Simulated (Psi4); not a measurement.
# SnH2 (SMILES [H][Sn][H]): PBE0/def2-TZVP (core potential, sweep point 5)

Aim: the vertical singlet–triplet gap of SnH2 at PBE0/def2-TZVP (core potential, sweep point 5), from 2 runs. Input form: a Python script.

Program for the calculation: Psi4 1.11.

4 further runs of the same task are left out: 4 set aside as unsound or not needed.

## 1. The system as given

SnH2: 3 atoms, total charge 0, spin state singlet. As SMILES, `[H][Sn][H]`. The shape comes from GFN2-xTB, which is rough for such elements, and wasn't checked as a minimum.

Bond lengths: Sn1–H2 1.800 Å, Sn1–H3 1.800 Å. Angles: H2–Sn1–H3 87.0°.

## 2. The energy at PBE0/def2-TZVP (core potential, sweep point 5)

Input file h2sn.py:

```python
import psi4

psi4.set_memory('1600 MB')
psi4.set_num_threads(1)
psi4.set_output_file('h2sn.out', False)

m = psi4.geometry("""
0 1
Sn     0.005160    -0.008860    -0.870070
H      1.236480    -0.017770     0.442810
H     -1.241640     0.026630     0.427260
symmetry c1
""")

psi4.set_options({
    'basis': 'def2-TZVP',
    'puream': True,
    'scf_type': 'pk',
    'dft_radial_points': 75,
    'dft_spherical_points': 302,
})

energy_value = psi4.energy("pbe0")
print(f'pbe0 energy: {energy_value:.10f} Eh')
```

On the command line:

```
$ python h2sn.py
```

h2sn.out:

```text
[...]
    !!!  WARNING: ECP capability is in beta. Please check occupations closely.  !!!
[...]
  Running in c1 symmetry.
[...]
  Nuclear repulsion =   13.150224996113383
[...]
  Multiplicity = 1
[...]
  Nalpha       = 12
  Nbeta        = 12
[...]
    Number of basis functions: 62
[...]
 WARNING: Atomic UHF is not converging! Try casting from a smaller basis or call Rob at CCMST.
   -------------------------
[...]
   @RKS iter   1:  -215.32047395187143   -1.16437e+00   9.05908e-03 DIIS/ADIIS
[...]
   @RKS iter   7:  -215.45759790747371   -1.24863e-08   5.80402e-07 DIIS
[...]
    Orbital Energies [Eh]
    ---------------------
    Doubly Occupied:
       1A     -5.143756     2A     -3.484974     3A     -3.471730
       4A     -3.468302     5A     -1.046521     6A     -1.042467
       7A     -1.039356     8A     -1.031290     9A     -1.027601
      10A     -0.485011    11A     -0.295943    12A     -0.247420
[...]
  @RKS Final Energy:  -215.45759790747371
   => Energetics <=
    Nuclear Repulsion Energy =             13.1502249961133835
    One-Electron Energy =                -403.6625593580955069
    Two-Electron Energy =                 189.3524894697935395
    DFT Exchange-Correlation Energy =     -14.2977530152851102
    Empirical Dispersion Energy =           0.0000000000000000
    VV10 Nonlocal Energy =                  0.0000000000000000
    Total Energy =                       -215.4575979074737120
[...]
 Multipole Moments:
 ------------------------------------------------------------------------------------
     Multipole            Electronic (a.u.)      Nuclear  (a.u.)        Total (a.u.)
 ------------------------------------------------------------------------------------
 L = 1.  Multiply by 2.5417464519 to convert [e a0] to [Debye]
 Dipole X            :         -0.0261820            0.0241694           -0.0020126
 Dipole Y            :         -4.3212800            3.9541868           -0.3670932
 Dipole Z            :          0.0000135            0.0000000            0.0000135
 Magnitude           :                                                    0.3670987
[...]
```

The script printed:

```text
pbe0 energy: -215.4575979075 Eh
```

Run time: 4.8 s. Hardware: 1 thread of AMD EPYC 7R13 (Zen 3), shared host; peak memory 0.33 GiB.

## 3. The triplet at the same level

Input file calc.py:

```python
import psi4

psi4.set_memory(1600000000)
psi4.set_num_threads(1)
psi4.set_output_file('h2sn.out', False)

geom = psi4.geometry("""
0 3
Sn     0.005160    -0.008860    -0.870070
H      1.236480    -0.017770     0.442810
H     -1.241640     0.026630     0.427260
symmetry c1
""")

psi4.set_options({
    'basis': 'def2-TZVP',
    'reference': 'uks',
    'puream': True,
    'scf_type': 'pk',
    'dft_radial_points': 75,
    'dft_spherical_points': 302,
    'maxiter': 100,
})

e = psi4.energy("PBE0", molecule=geom)
print(f'total energy {e:.8f} hartree = {e * 27.211386:.5f} eV')
for k, v in sorted(psi4.core.scalar_variables().items()):
    print(f'{k:45s} {v:18.10f}')
```

On the command line:

```
$ python calc.py
```

h2sn.out:

```text
[...]
    !!!  WARNING: ECP capability is in beta. Please check occupations closely.  !!!
[...]
  Running in c1 symmetry.
[...]
  Nuclear repulsion =   13.150224996113383
[...]
  Multiplicity = 3
[...]
  Nalpha       = 13
  Nbeta        = 11
[...]
    Number of basis functions: 62
[...]
 WARNING: Atomic UHF is not converging! Try casting from a smaller basis or call Rob at CCMST.
   -------------------------
[...]
   @UKS iter   1:  -215.25517149250848   -1.09907e+00   9.30172e-03 DIIS/ADIIS
[...]
   @UKS iter   8:  -215.39992826876949   -8.33002e-08   8.84828e-07 DIIS
[...]
   @S^2 Observed:                2.003282094E+00
[...]
    Orbital Energies [Eh]
    ---------------------
    Alpha Occupied:
       1A     -5.152315     2A     -3.485030     3A     -3.484364
       4A     -3.481387     5A     -1.049714     6A     -1.048954
       7A     -1.047716     8A     -1.044541     9A     -1.044420
      10A     -0.515533    11A     -0.325183    12A     -0.295731
      13A     -0.193066
    Alpha Virtual:
      14A     -0.015305    15A      0.024597    16A      0.090094
      17A      0.097351    18A      0.100785    19A      0.146453
      20A      0.151178    21A      0.153570    22A      0.159779
      23A      0.280817    24A      0.311889    25A      0.363233
[...]
  @UKS Final Energy:  -215.39992826876949
   => Energetics <=
    Nuclear Repulsion Energy =             13.1502249961133835
    One-Electron Energy =                -403.4157527390894984
    Two-Electron Energy =                 189.1446089196838614
    DFT Exchange-Correlation Energy =     -14.2790094454772056
    Empirical Dispersion Energy =           0.0000000000000000
    VV10 Nonlocal Energy =                  0.0000000000000000
    Total Energy =                       -215.3999282687694858
[...]
 Multipole Moments:
 ------------------------------------------------------------------------------------
     Multipole            Electronic (a.u.)      Nuclear  (a.u.)        Total (a.u.)
 ------------------------------------------------------------------------------------
 L = 1.  Multiply by 2.5417464519 to convert [e a0] to [Debye]
 Dipole X            :         -0.0266709            0.0241694           -0.0025015
 Dipole Y            :         -4.3783925            3.9541868           -0.4242057
 Dipole Z            :          0.0000005            0.0000000            0.0000005
 Magnitude           :                                                    0.4242131
[...]
```

Standard output:

```text
total energy -215.39992827 hartree = -5861.33059 eV
CURRENT ENERGY                                   -215.3999282688
CURRENT REFERENCE ENERGY                         -215.3999282688
DD SOLVATION ENERGY                                 0.0000000000
DFT FUNCTIONAL TOTAL ENERGY                      -215.3999282688
DFT TOTAL ENERGY                                 -215.3999282688
DFT VV10 ENERGY                                     0.0000000000
DFT XC ENERGY                                     -14.2790094455
GRID ELECTRONS ALPHA                               13.0000062486
GRID ELECTRONS BETA                                11.0000044886
GRID ELECTRONS TOTAL                               24.0000107372
NUCLEAR REPULSION ENERGY                           13.1502249961
ONE-ELECTRON ENERGY                              -403.4157527391
PCM POLARIZATION ENERGY                             0.0000000000
PE ENERGY                                           0.0000000000
SCF ITERATION ENERGY                             -215.3999282688
SCF ITERATIONS                                      8.0000000000
SCF TOTAL ENERGY                                 -215.3999282688
TWO-ELECTRON ENERGY                               189.1446089197
XC GRID RADIAL POINTS                              75.0000000000
XC GRID SPHERICAL POINTS                          302.0000000000
XC GRID TOTAL POINTS                            65596.0000000000
```

Wall time 4.8 s (1 thread of AMD EPYC 7R13 (Zen 3), shared host); peak memory 0.33 GiB.

## 4. Summary of results

Level: PBE0/def2-TZVP (core potential, sweep point 5).

```
                                        quantity          value
                           singlet: total energy  -215.45760 Eh
                          singlet: dipole moment         0.93 D
                            singlet: HOMO energy       -6.73 eV
                            singlet: LUMO energy       -2.99 eV
                          singlet: HOMO–LUMO gap        3.74 eV
                           triplet: total energy  -215.39993 Eh
                          triplet: dipole moment         1.08 D
     triplet: HOMO energy (highest over α and β)       -5.25 eV
      triplet: LUMO energy (lowest over α and β)       -4.68 eV
                                   triplet: ⟨S²⟩          2.003
vertical energy of the triplet above the singlet       1.569 eV
```

At this shape the triplet lies 1.57 eV (151 kJ/mol) above the singlet.
